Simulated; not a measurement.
# RbLuS2: one candidate of a structure search, part 2 of 3

The task: take a trial cell of RbLuS2 to zero force and stress.

DFT PBE, scalar-relativistic, plane waves, PAW. Earlier steps stand in the parts before.

## Step 3: A loose first relaxation

input.yaml

```yaml
crystal:
  lattice:
    - [4.21707798, 0.0, 0.0]
    - [-2.10853899, 3.65209666, 0.0]
    - [0.0, 0.0, 7.01370379]
  atoms:
    - { symbol: Rb, position: [0.0, 0.0, 0.0] }
    - { symbol: Lu, position: [0.0, 0.0, 0.5] }
    - { symbol: S, position: [0.33333333, 0.66666667, 0.5] }
    - { symbol: S, position: [0.66666667, 0.33333333, 0.5] }
basis:
  ecutwfc: 420
kpoints:
  mp_grid: { grid: [6, 6, 4] }
hamiltonian:
  xc: pbe
scf:
  occupations: { method: gaussian, width: 0.1 }
  lower_state_search: "off"
output:
  forces: true
  stress: true
  eigenvalues: true
relax:
  adjacent_minimum: "off"
  f_tol: 0.04
  max_steps: 70
  cell: { stress_tol: 0.4 }
```

Launch:

```console
> dft run input.yaml --threads 1 --pin off --max-ram 2048MiB --backend cpu --events-out ev --progress --plain --runs-dir out
```

Standard output:

```text
Warning: RAYON_NUM_THREADS=1 ignored (pool sized by the plan → 1); use --threads N
Engine: dft, x86_64-unknown-linux-gnu
Pseudopotentials: kind: paw
Pseudopotential: Rb, paw, valence charge 9, recommended cutoff 420 eV (normal), Rb.paw
Pseudopotential: Lu, paw, valence charge 25, recommended cutoff 420 eV (normal), Lu.paw
Pseudopotential: S, paw, valence charge 6, recommended cutoff 420 eV (normal), S.paw
Functional definition: PBE
  parameter kappa = 0.804
  parameter beta = 0.06672455060314922
  exchange = pbe_x(kappa = kappa, mu = beta*pi^2/3)
  correlation = pbe_c(beta = beta)
Crystal: 4 atoms, lattice volume = 108.019 Å³
Basis set: ecut = 420 eV, 2081 PW (Γ), exchange–correlation on 60×60×96 points (8 copies of the dense FFT grid, shifted against one another)
Bands: 28, of which v1, the nominal top of the filled ones, is band 23 counted from 1 (22 counted from 0)
Symmetry: 24 space group operations
Space group: P6/mmm (ITA 191), of the structure as read, at distance tolerance 4.8e-5 Å
k-points: 21 of 144
Non-local potential: Rb, projectors of the file, l = 0: 3, l = 1: 2, l = 2: 2
Non-local potential: Lu, projectors of the file, l = 0: 3, l = 1: 2, l = 2: 2, l = 3: 3
Non-local potential: S, projectors of the file, l = 0: 2, l = 1: 2, l = 2: 2
PAW form: soft (Blöchl's): semilocal exchange-correlation on the pseudo side does not see the compensation charge
PAW one-centre angular grid: Rb, 110 points (default); XC on 64 Gauss nodes
PAW one-centre angular grid: Lu, 590 points (default); XC on 64 Gauss nodes
PAW one-centre angular grid: S, 110 points (default); XC on 64 Gauss nodes
Initial density: superposition of atomic densities (neutral atoms: chi_scale 0, normalization atom), corrected by the library's trained network
Initial wavefunctions: pseudopotential atomic-orbital guess
Functional: x = pbe(κ = 0.804, μ = 0.2195149727645171), c = pbe(β = 0.06672455060314922)
SCF iter   1: F=—  HF=-19803.501447 eV  |F-HF|=—  |Δ(HF+E_count)|=         —  Δρ=3.67e-3  dr2=2.94e-2  ethr=1.77e-3  ⟨swp⟩=8.5  Hψ=3430  notcnv=0
preconditioner: auto → LDOS  [metal: Δε(μ)=0.012 eV  Ē_g=8.585 eV  σ=0.100 eV  W_gap=0.07  n_scr=22 (ndim 8)  ℏωp=21.4 eV  f_vac=0.109  D(μ)=1.64/eV (n_scr^D=2)  β→1.0]
SCF iter   2: F=—  HF=-19803.495322 eV  |F-HF|=—  |Δ(HF+E_count)|=   6.12e-3  Δρ=9.64e-4  dr2=1.05e-3  ethr=6.40e-5  ⟨swp⟩=2.5  Hψ=1311  notcnv=0  defer=7
SCF iter   3: F=—  HF=-19803.497571 eV  |F-HF|=—  |Δ(HF+E_count)|=   2.25e-3  Δρ=2.06e-3  dr2=3.40e-3  ethr=2.29e-6  ⟨swp⟩=3.3  Hψ=1394  notcnv=0  defer=7
SCF iter   4: F=—  HF=-19803.494928 eV  |F-HF|=—  |Δ(HF+E_count)|=   2.64e-3  Δρ=5.64e-4  dr2=3.00e-4  ethr=2.29e-6  ⟨swp⟩=3.0  Hψ=1434  notcnv=0  defer=8
SCF iter   5: F=—  HF=-19803.494787 eV  |F-HF|=—  |Δ(HF+E_count)|=   1.41e-4  Δρ=9.77e-5  dr2=1.59e-5  ethr=6.53e-7  ⟨swp⟩=2.8  Hψ=1245  notcnv=0  defer=8
SCF iter   6: F=—  HF=-19803.494837 eV  |F-HF|=—  |Δ(HF+E_count)|=   5.04e-5  Δρ=3.00e-5  dr2=1.79e-6  ethr=3.46e-8  ⟨swp⟩=2.1  Hψ=1053  notcnv=0  defer=8
SCF iter   7: F=—  HF=-19803.494838 eV  |F-HF|=—  |Δ(HF+E_count)|=   8.14e-7  Δρ=7.19e-6  dr2=1.13e-7  ethr=3.89e-9  ⟨swp⟩=2.0  Hψ=988  notcnv=0  defer=8
SCF iter   8: F=-19803.494838 eV  HF=-19803.494838 eV  |F-HF|=1.15e-9  |Δ(HF+E_count)|=   9.28e-9  Δρ=1.25e-6  dr2=3.36e-9  ethr=2.17e-10  ⟨swp⟩=11.2  Hψ=3953  notcnv=0
SCF 1 converged in 8 iterations: F = -19803.494838 eV  dr2 = 3.36e-9
relax step   1: F+E_penalty+E_count = -19803.49483800 eV  Δ(F+E_penalty+E_count) = +0.000e0 eV  max|allowed force component| = 2.220e-16 eV/Å  Δτ_max = 0.0000 Å  P = +23.190 GPa  Ω = 108.019 Å³  (8 SCF iters, dr2 threshold 1.00e-7 eV, accepted)
Crystal: 4 atoms, lattice volume = 119.132 Å³
Basis set: ecut = 420 eV, 2333 PW (Γ), exchange–correlation on 60×60×96 points (8 copies of the dense FFT grid, shifted against one another)
Initial density: handed on by an earlier stage of this run
Initial wavefunctions: those handed on with the density
iter 1 solved again at ethr=1.26e-4 eV; its pass at ethr=3.10e-3 eV (dr2=5.82e-2 eV) is discarded
SCF iter   1: F=—  HF=-19805.196113 eV  |F-HF|=—  |Δ(HF+E_count)|=         —  Δρ=6.17e-3  dr2=5.82e-2  ethr=1.26e-4  ⟨swp⟩=3.0  Hψ=5115  notcnv=0
preconditioner: auto → LDOS  [insulator: Δε(μ)=0.196 eV  Ē_g=8.455 eV  σ=0.100 eV  W_gap=0.71  n_scr=22 (ndim 8)  ℏωp=20.4 eV  f_vac=0.145  D(μ)=1.51/eV (n_scr^D=2)  ε∞_Penn≈6.8  β→1.0]
SCF iter   2: F=—  HF=-19805.181570 eV  |F-HF|=—  |Δ(HF+E_count)|=   1.45e-2  Δρ=3.92e-3  dr2=1.49e-2  ethr=1.26e-4  ⟨swp⟩=3.5  Hψ=1515  notcnv=0
SCF iter   3: F=—  HF=-19805.176854 eV  |F-HF|=—  |Δ(HF+E_count)|=   4.72e-3  Δρ=2.76e-3  dr2=6.18e-3  ethr=3.24e-5  ⟨swp⟩=3.2  Hψ=1705  notcnv=0  defer=1
SCF iter   4: F=—  HF=-19805.171232 eV  |F-HF|=—  |Δ(HF+E_count)|=   5.62e-3  Δρ=5.25e-4  dr2=3.61e-4  ethr=1.34e-5  ⟨swp⟩=3.0  Hψ=1497  notcnv=0  defer=1
SCF iter   5: F=—  HF=-19805.171274 eV  |F-HF|=—  |Δ(HF+E_count)|=   4.19e-5  Δρ=2.26e-4  dr2=5.83e-5  ethr=7.84e-7  ⟨swp⟩=2.8  Hψ=1237  notcnv=0
SCF iter   6: F=—  HF=-19805.171346 eV  |F-HF|=—  |Δ(HF+E_count)|=   7.22e-5  Δρ=5.04e-5  dr2=3.74e-6  ethr=1.27e-7  ⟨swp⟩=3.1  Hψ=1345  notcnv=0
SCF iter   7: F=-19805.171353 eV  HF=-19805.171352 eV  |F-HF|=2.95e-7  |Δ(HF+E_count)|=   6.29e-6  Δρ=1.27e-5  dr2=2.88e-7  ethr=8.70e-10  ⟨swp⟩=11.9  Hψ=5437  notcnv=0
SCF 2 converged in 7 iterations: F = -19805.171353 eV  dr2 = 2.88e-7
relax step   2: F+E_penalty+E_count = -19805.17135270 eV  Δ(F+E_penalty+E_count) = -1.677e0 eV  max|allowed force component| = 1.850e-16 eV/Å  Δτ_max = 0.0000 Å  P = +11.766 GPa  Ω = 119.132 Å³  energy of the carried Pulay correction = -1.703e-3 eV  (7 SCF iters, dr2 threshold 4.00e-7 eV, accepted)
Crystal: 4 atoms, lattice volume = 131.904 Å³
Basis set: ecut = 420 eV, 2597 PW (Γ), exchange–correlation on 60×60×96 points (8 copies of the dense FFT grid, shifted against one another)
iter 1 solved again at ethr=2.78e-4 eV; its pass at ethr=3.10e-3 eV (dr2=1.28e-1 eV) is discarded
SCF iter   1: F=—  HF=-19806.010491 eV  |F-HF|=—  |Δ(HF+E_count)|=         —  Δρ=6.58e-3  dr2=1.27e-1  ethr=2.78e-4  ⟨swp⟩=2.3  Hψ=4942  notcnv=0
preconditioner: auto → LDOS  [metal: Δε(μ)=0.029 eV  Ē_g=8.361 eV  σ=0.100 eV  W_gap=0.16  n_scr=22 (ndim 8)  ℏωp=19.4 eV  f_vac=0.182  D(μ)=2.06/eV (n_scr^D=8)  β→1.0]
SCF iter   2: F=—  HF=-19805.990784 eV  |F-HF|=—  |Δ(HF+E_count)|=   1.97e-2  Δρ=6.23e-3  dr2=1.06e-1  ethr=2.75e-4  ⟨swp⟩=4.0  Hψ=1422  notcnv=0
SCF iter   3: F=—  HF=-19805.970770 eV  |F-HF|=—  |Δ(HF+E_count)|=   2.00e-2  Δρ=1.12e-3  dr2=3.06e-3  ethr=2.29e-4  ⟨swp⟩=2.9  Hψ=1329  notcnv=0  defer=5
SCF iter   4: F=—  HF=-19805.971508 eV  |F-HF|=—  |Δ(HF+E_count)|=   7.38e-4  Δρ=7.58e-4  dr2=1.16e-3  ethr=6.66e-6  ⟨swp⟩=3.1  Hψ=1419  notcnv=0  defer=5
SCF iter   5: F=—  HF=-19805.971055 eV  |F-HF|=—  |Δ(HF+E_count)|=   4.53e-4  Δρ=4.23e-4  dr2=1.67e-4  ethr=2.53e-6  ⟨swp⟩=3.0  Hψ=1424  notcnv=0  defer=5
SCF iter   6: F=—  HF=-19805.971194 eV  |F-HF|=—  |Δ(HF+E_count)|=   1.39e-4  Δρ=1.29e-4  dr2=4.28e-5  ethr=3.63e-7  ⟨swp⟩=3.0  Hψ=1473  notcnv=0  defer=3
SCF iter   7: F=—  HF=-19805.971223 eV  |F-HF|=—  |Δ(HF+E_count)|=   2.88e-5  Δρ=5.81e-5  dr2=8.15e-6  ethr=9.30e-8  ⟨swp⟩=2.3  Hψ=940  notcnv=0  defer=4
SCF iter   8: F=—  HF=-19805.971229 eV  |F-HF|=—  |Δ(HF+E_count)|=   6.37e-6  Δρ=2.12e-5  dr2=1.15e-6  ethr=1.77e-8  ⟨swp⟩=2.7  Hψ=1118  notcnv=0  defer=4
SCF iter   9: F=-19805.971229 eV  HF=-19805.971229 eV  |F-HF|=6.32e-9  |Δ(HF+E_count)|=   2.81e-7  Δρ=6.18e-6  dr2=6.70e-8  ethr=8.70e-10  ⟨swp⟩=12.5  Hψ=4405  notcnv=0
SCF 3 converged in 9 iterations: F = -19805.971229 eV  dr2 = 6.70e-8
relax step   3: F+E_penalty+E_count = -19805.97122942 eV  Δ(F+E_penalty+E_count) = -7.999e-1 eV  max|allowed force component| = 4.163e-17 eV/Å  Δτ_max = 0.0000 Å  P = +4.509 GPa  Ω = 131.904 Å³  energy of the carried Pulay correction = -3.452e-3 eV  (9 SCF iters, dr2 threshold 4.00e-7 eV, accepted)
Crystal: 4 atoms, lattice volume = 141.348 Å³
Basis set: ecut = 420 eV, 2731 PW (Γ), exchange–correlation on 60×60×96 points (8 copies of the dense FFT grid, shifted against one another)
iter 1 solved again at ethr=8.82e-5 eV; its pass at ethr=3.10e-3 eV (dr2=4.06e-2 eV) is discarded
SCF iter   1: F=—  HF=-19806.174675 eV  |F-HF|=—  |Δ(HF+E_count)|=         —  Δρ=3.56e-3  dr2=3.73e-2  ethr=8.82e-5  ⟨swp⟩=2.7  Hψ=5022  notcnv=0
preconditioner: auto → LDOS  [metal: Δε(μ)=0.074 eV  Ē_g=8.288 eV  σ=0.100 eV  W_gap=0.36  n_scr=22 (ndim 8)  ℏωp=18.7 eV  f_vac=0.205  D(μ)=1.92/eV (n_scr^D=8)  β→1.0]
SCF iter   2: F=—  HF=-19806.165297 eV  |F-HF|=—  |Δ(HF+E_count)|=   9.38e-3  Δρ=2.91e-3  dr2=1.97e-2  ethr=8.10e-5  ⟨swp⟩=3.6  Hψ=1508  notcnv=0
SCF iter   3: F=—  HF=-19806.162009 eV  |F-HF|=—  |Δ(HF+E_count)|=   3.29e-3  Δρ=5.84e-4  dr2=8.03e-4  ethr=4.28e-5  ⟨swp⟩=2.5  Hψ=1245  notcnv=0
SCF iter   4: F=—  HF=-19806.161997 eV  |F-HF|=—  |Δ(HF+E_count)|=   1.19e-5  Δρ=4.22e-4  dr2=1.69e-4  ethr=1.75e-6  ⟨swp⟩=3.0  Hψ=1498  notcnv=0  defer=2
SCF iter   5: F=—  HF=-19806.162185 eV  |F-HF|=—  |Δ(HF+E_count)|=   1.89e-4  Δρ=1.88e-4  dr2=6.50e-5  ethr=3.68e-7  ⟨swp⟩=3.0  Hψ=1473  notcnv=0  defer=2
SCF iter   6: F=—  HF=-19806.162230 eV  |F-HF|=—  |Δ(HF+E_count)|=   4.44e-5  Δρ=7.78e-5  dr2=1.33e-5  ethr=1.41e-7  ⟨swp⟩=3.6  Hψ=1492  notcnv=0  defer=2
SCF iter   7: F=—  HF=-19806.162239 eV  |F-HF|=—  |Δ(HF+E_count)|=   9.44e-6  Δρ=2.77e-5  dr2=1.36e-6  ethr=2.89e-8  ⟨swp⟩=2.2  Hψ=1092  notcnv=0  defer=2
SCF iter   8: F=-19806.162240 eV  HF=-19806.162240 eV  |F-HF|=8.52e-8  |Δ(HF+E_count)|=   8.93e-7  Δρ=8.31e-6  dr2=9.84e-8  ethr=8.70e-10  ⟨swp⟩=11.6  Hψ=4127  notcnv=0
SCF 4 converged in 8 iterations: F = -19806.162240 eV  dr2 = 9.84e-8
relax step   4: F+E_penalty+E_count = -19806.16224012 eV  Δ(F+E_penalty+E_count) = -1.910e-1 eV  max|allowed force component| = 3.701e-17 eV/Å  Δτ_max = 0.0000 Å  P = +1.044 GPa  Ω = 141.348 Å³  energy of the carried Pulay correction = -4.627e-3 eV  (8 SCF iters, dr2 threshold 4.00e-7 eV, accepted)
Crystal: 4 atoms, lattice volume = 144.729 Å³
Basis set: ecut = 420 eV, 2821 PW (Γ), exchange–correlation on 60×60×96 points (8 copies of the dense FFT grid, shifted against one another)
iter 1 solved again at ethr=1.26e-5 eV; its pass at ethr=3.10e-3 eV (dr2=5.79e-3 eV) is discarded
SCF iter   1: F=—  HF=-19806.175997 eV  |F-HF|=—  |Δ(HF+E_count)|=         —  Δρ=1.09e-3  dr2=3.98e-3  ethr=1.26e-5  ⟨swp⟩=3.5  Hψ=4438  notcnv=0
preconditioner: auto → LDOS  [metal: Δε(μ)=0.086 eV  Ē_g=8.299 eV  σ=0.100 eV  W_gap=0.41  n_scr=22 (ndim 8)  ℏωp=18.5 eV  f_vac=0.210  D(μ)=1.94/eV (n_scr^D=8)  β→1.0]
SCF iter   2: F=—  HF=-19806.175032 eV  |F-HF|=—  |Δ(HF+E_count)|=   9.66e-4  Δρ=9.72e-4  dr2=2.11e-3  ethr=8.65e-6  ⟨swp⟩=3.2  Hψ=1545  notcnv=0
SCF iter   3: F=—  HF=-19806.174748 eV  |F-HF|=—  |Δ(HF+E_count)|=   2.84e-4  Δρ=3.22e-4  dr2=2.27e-4  ethr=4.59e-6  ⟨swp⟩=3.0  Hψ=1457  notcnv=0
SCF iter   4: F=—  HF=-19806.174871 eV  |F-HF|=—  |Δ(HF+E_count)|=   1.23e-4  Δρ=1.54e-4  dr2=4.34e-5  ethr=4.94e-7  ⟨swp⟩=3.0  Hψ=1491  notcnv=0
SCF iter   5: F=—  HF=-19806.174877 eV  |F-HF|=—  |Δ(HF+E_count)|=   6.68e-6  Δρ=9.04e-5  dr2=1.78e-5  ethr=9.43e-8  ⟨swp⟩=3.3  Hψ=1462  notcnv=0
SCF iter   6: F=—  HF=-19806.174888 eV  |F-HF|=—  |Δ(HF+E_count)|=   1.04e-5  Δρ=3.01e-5  dr2=1.90e-6  ethr=3.86e-8  ⟨swp⟩=3.0  Hψ=1273  notcnv=0
SCF iter   7: F=-19806.174889 eV  HF=-19806.174889 eV  |F-HF|=1.49e-7  |Δ(HF+E_count)|=   1.01e-6  Δρ=9.41e-6  dr2=1.49e-7  ethr=8.70e-10  ⟨swp⟩=10.1  Hψ=4848  notcnv=0
SCF 5 converged in 7 iterations: F = -19806.174889 eV  dr2 = 1.49e-7
relax step   5: F+E_penalty+E_count = -19806.17488883 eV  Δ(F+E_penalty+E_count) = -1.265e-2 eV  max|allowed force component| = 5.898e-17 eV/Å  Δτ_max = 0.0000 Å  P = +0.165 GPa  Ω = 144.729 Å³  energy of the carried Pulay correction = -5.018e-3 eV  (7 SCF iters, dr2 threshold 4.00e-7 eV, accepted)
Basis set: ecut = 420 eV, 2821 PW (Γ), exchange–correlation on 72×72×100 points (8 copies of the dense FFT grid, shifted against one another)
Initial wavefunctions: pseudopotential atomic-orbital guess (no wavefunctions were taken with the density)
iter 1 solved again at ethr=7.97e-8 eV; its pass at ethr=3.10e-3 eV (dr2=3.67e-5 eV) is discarded
SCF iter   1: F=—  HF=-19806.184885 eV  |F-HF|=—  |Δ(HF+E_count)|=         —  Δρ=4.09e-4  dr2=2.88e-5  ethr=7.97e-8  ⟨swp⟩=4.9  Hψ=5697  notcnv=0
preconditioner: auto → LDOS  [metal: Δε(μ)=0.083 eV  Ē_g=8.320 eV  σ=0.100 eV  W_gap=0.41  n_scr=22 (ndim 8)  ℏωp=18.5 eV  f_vac=0.208  D(μ)=1.94/eV (n_scr^D=8)  β→1.0]
SCF iter   2: F=—  HF=-19806.185706 eV  |F-HF|=—  |Δ(HF+E_count)|=   8.22e-4  Δρ=9.75e-5  dr2=8.50e-6  ethr=6.26e-8  ⟨swp⟩=3.0  Hψ=1232  notcnv=0
SCF iter   3: F=—  HF=-19806.185707 eV  |F-HF|=—  |Δ(HF+E_count)|=   1.46e-7  Δρ=1.20e-4  dr2=1.69e-5  ethr=1.85e-8  ⟨swp⟩=3.3  Hψ=1378  notcnv=0
SCF iter   4: F=—  HF=-19806.185684 eV  |F-HF|=—  |Δ(HF+E_count)|=   2.28e-5  Δρ=3.80e-5  dr2=1.43e-6  ethr=1.85e-8  ⟨swp⟩=3.0  Hψ=1220  notcnv=0
SCF iter   5: F=—  HF=-19806.185687 eV  |F-HF|=—  |Δ(HF+E_count)|=   2.84e-6  Δρ=9.83e-6  dr2=1.39e-7  ethr=3.12e-9  ⟨swp⟩=3.0  Hψ=1196  notcnv=0
SCF iter   6: F=—  HF=-19806.185686 eV  |F-HF|=—  |Δ(HF+E_count)|=   1.28e-7  Δρ=2.53e-6  dr2=1.18e-8  ethr=3.03e-10  ⟨swp⟩=3.0  Hψ=1230  notcnv=0
SCF iter   7: F=-19806.185686 eV  HF=-19806.185686 eV  |F-HF|=1.67e-10  |Δ(HF+E_count)|=   1.75e-9  Δρ=8.96e-7  dr2=7.63e-10  ethr=5.57e-12  ⟨swp⟩=9.0  Hψ=3875  notcnv=0
SCF 6 converged in 7 iterations: F = -19806.185686 eV  dr2 = 7.63e-10
relax step   6: F+E_penalty+E_count = -19806.18568649 eV  Δ(F+E_penalty+E_count) = -1.080e-2 eV  max|allowed force component| = 7.748e-17 eV/Å  Δτ_max = 0.0000 Å  P = +0.239 GPa  Ω = 144.729 Å³  stress off target by 2.48e-1 GPa  SCF on the basis re-selected at this cell (its energy is not comparable with the rows above)  (7 SCF iters)
basis re-selected at this cell: Δ(F+E_penalty+E_count) = -1.080e-2 eV, ΔP = +0.074 GPa vs the last step (what re-selecting the basis moved, of the pressure what is left beyond the Pulay correction that the steps carried, after the strain that the cell walked since its last selection, with what the two solves' SCF thresholds leave and, on support functions, any second-order correction that the steps lacked; it is no measure of the basis error at this ecutwfc). The dense FFT grid was sized anew with the basis: this SCF ran on 36×36×50 points, the steps before it on 30×30×48, so part of this shift can come from that change (see relax.cell in the input reference). This SCF's stress stands 2.48e-1 GPa from its target on what of the cell is left free (relax.cell.stress_tol is 4.00e-1 GPa) and its largest allowed force component is 7.75e-17 eV/Å (relax.f_tol is 4.00e-2 eV/Å): within both
SCF converged after 7 iterations
Free energy (F): -19806.185686 eV
Harris-Foulkes:  -19806.185686 eV  (|F-HF|=1.67e-10)
Internal energy: -19806.175977 eV  (E = F + TS)
E sigma→0 (E₀):  -19806.180832 eV
Entropy (-TS):   -0.009710 eV (-2.427 meV/atom)
Fermi energy:    5.864917 eV
--- Per-component energies (eV) ---
  E_band       = -297.614494
  E_kinetic    = 822.185183
  E_local      = -10956.216829  (includes V_loc(G=0)·N_el)
  E_nonlocal   = 806.985380
  E_hartree    = 4645.795682
  E_xc         = -542.322531
  E_vxc        = -569.179894  (∫ρ·V_xc dr)
  E_paw        = -11192.146394  (= ΣΔE_a)
  E_vpaw       = 307.019802  (= ΣTr[D̂ρ^β])
  E_aug_tail   = 0.000038  (compensation charges beyond the density's cutoff)
  E_ewald      = -3390.456504
  E_smearing   = -0.009710  (= −TS)
  E_closure    = 0.000000  (closes the sum)
  Σ components = -19806.185686   (vs F -19806.185686, Δ=0.00e0)
--- Forces (eV/Å), atoms counted from 1 ---
  atom   1  Rb     0.00000000     0.00000000     0.00000000
  atom   2  Lu     0.00000000    -0.00000000     0.00000000
  atom   3  S     -0.00000000    -0.00000000     0.00000000
  atom   4  S     -0.00000000     0.00000000    -0.00000000
  max |Σ_I F_I| component: 1.85e-17 eV/Å
--- Stress (GPa, compression-positive) ---
        0.234918      -0.000000      -0.000000
       -0.000000       0.234918      -0.000000
       -0.000000      -0.000000       0.247993
  P = ⅓ Tr σ = 0.2393 GPa (2.393 kbar)
--- Band table (eV; the first three rows and the last of 21) ---
  k-point 0: bands = ["-50.6547", "-23.2677", "-21.6682", "-21.1844", "-21.1844", "-7.8812", "-7.4004", "-7.2852", "-7.2852", "-4.5477", "0.4848", "0.5246", "0.5246", "0.6054", "0.6054", "0.7425", "0.7861", "0.9892", "0.9892", "2.2795", "4.5732", "5.2131", "5.2131", "5.3674", "6.8894", "7.8922", "7.8922", "9.8953"]
  k-point 1: bands = ["-50.6547", "-23.2685", "-21.6668", "-21.1844", "-21.1844", "-7.8968", "-7.3897", "-7.2854", "-7.2854", "-4.5476", "0.4842", "0.5244", "0.5244", "0.6054", "0.6054", "0.7425", "0.7861", "0.9898", "0.9898", "2.1477", "5.0935", "5.2037", "5.2037", "5.3608", "6.8639", "8.0175", "8.0175", "9.4732"]
  k-point 2: bands = ["-50.6547", "-23.2693", "-21.6655", "-21.1844", "-21.1844", "-7.9118", "-7.3797", "-7.2855", "-7.2855", "-4.5475", "0.4837", "0.5242", "0.5242", "0.6054", "0.6054", "0.7425", "0.7861", "0.9905", "0.9905", "2.0395", "5.1945", "5.1945", "5.3542", "6.1123", "6.2618", "8.1626", "8.1626", "9.1774"]
  k-point 20: bands = ["-50.6545", "-23.2639", "-21.6640", "-21.2034", "-21.2034", "-7.3997", "-7.3610", "-7.3610", "-6.3698", "-6.3698", "0.0668", "0.5095", "0.5317", "0.5317", "0.6016", "0.6016", "0.6985", "0.8034", "3.2254", "3.2254", "3.8046", "3.8046", "7.0435", "7.2668", "7.2758", "8.5337", "8.5337", "8.9181"]
--- Relaxed structure (5 steps of the walk, 5 accepted, 1 SCFs on fresh bases) ---
  F+E_penalty+E_count = -19806.18568649 eV   max|allowed force component| = 7.748e-17 eV/Å   (the final SCF, on the basis selected at the relaxed cell)
  cell:  # Å, volume = 144.7286 Å³
    - [4.806142123572436, -5.335102123279154e-35, 3.410737853834457e-34]
    - [-2.403071061786218, 4.162241173212219, -7.207737178939436e-35]
    - [2.0799627640797287e-33, 1.8908752400724805e-34, 7.2348675889925715]
  atoms:
    - { symbol: Rb, position: [1.9143742579189345e-34, -3.48132814692885e-35, 9.188930538094948e-36] }
    - { symbol: Lu, position: [1.4683972564324585e-35, 7.484512189649795e-36, 0.49999999999999994] }
    - { symbol: S, position: [0.33333333333333337, 0.6666666666666667, 0.49999999999999994] }
    - { symbol: S, position: [0.6666666666666667, 0.33333333333333337, 0.49999999999999994] }
```

It took 18 s on 1 thread of Intel Xeon 6975P-C (Granite Rapids), shared host; peak memory 0.51 GiB.

The steps of the relaxation:

| step | energy from step 1 (eV/cell) | largest force component (eV/Å) | pressure (GPa) | volume (Å³) |
| --- | --- | --- | --- | --- |
| 1 | 0.0000 | 0.0000 | 23.19 | 108.02 |
| 2 | -1.6765 | 0.0000 | 11.77 | 119.13 |
| 3 | -2.4764 | 0.0000 | 4.51 | 131.90 |
| 4 | -2.6674 | 0.0000 | 1.04 | 141.35 |
| 5 | -2.6801 | 0.0000 | 0.17 | 144.73 |
| 6 | -2.6908 | 0.0000 | 0.24 | 144.73 |

Step 1 is the start. Step 6 repeats the geometry before it on a plane-wave basis chosen anew for that cell, so its energy need not be comparable with the rows above.

|  | before | after | change |
| --- | --- | --- | --- |
| a (Å) | 4.217 | 4.806 | +14.0 % |
| b (Å) | 4.217 | 4.806 | +14.0 % |
| c (Å) | 7.014 | 7.235 | +3.2 % |
| volume (Å³/atom) | 27.00 | 36.18 | +34.0 % |
| shortest distance (Å) | 2.435 | 2.775 | +14.0 % |
| space group (0.01 Å) | P6/mmm | P6/mmm | same |

The run keeps the 24 symmetry operations of the start, so it could not have lowered the symmetry.

(Continued in part 3 of 3.)
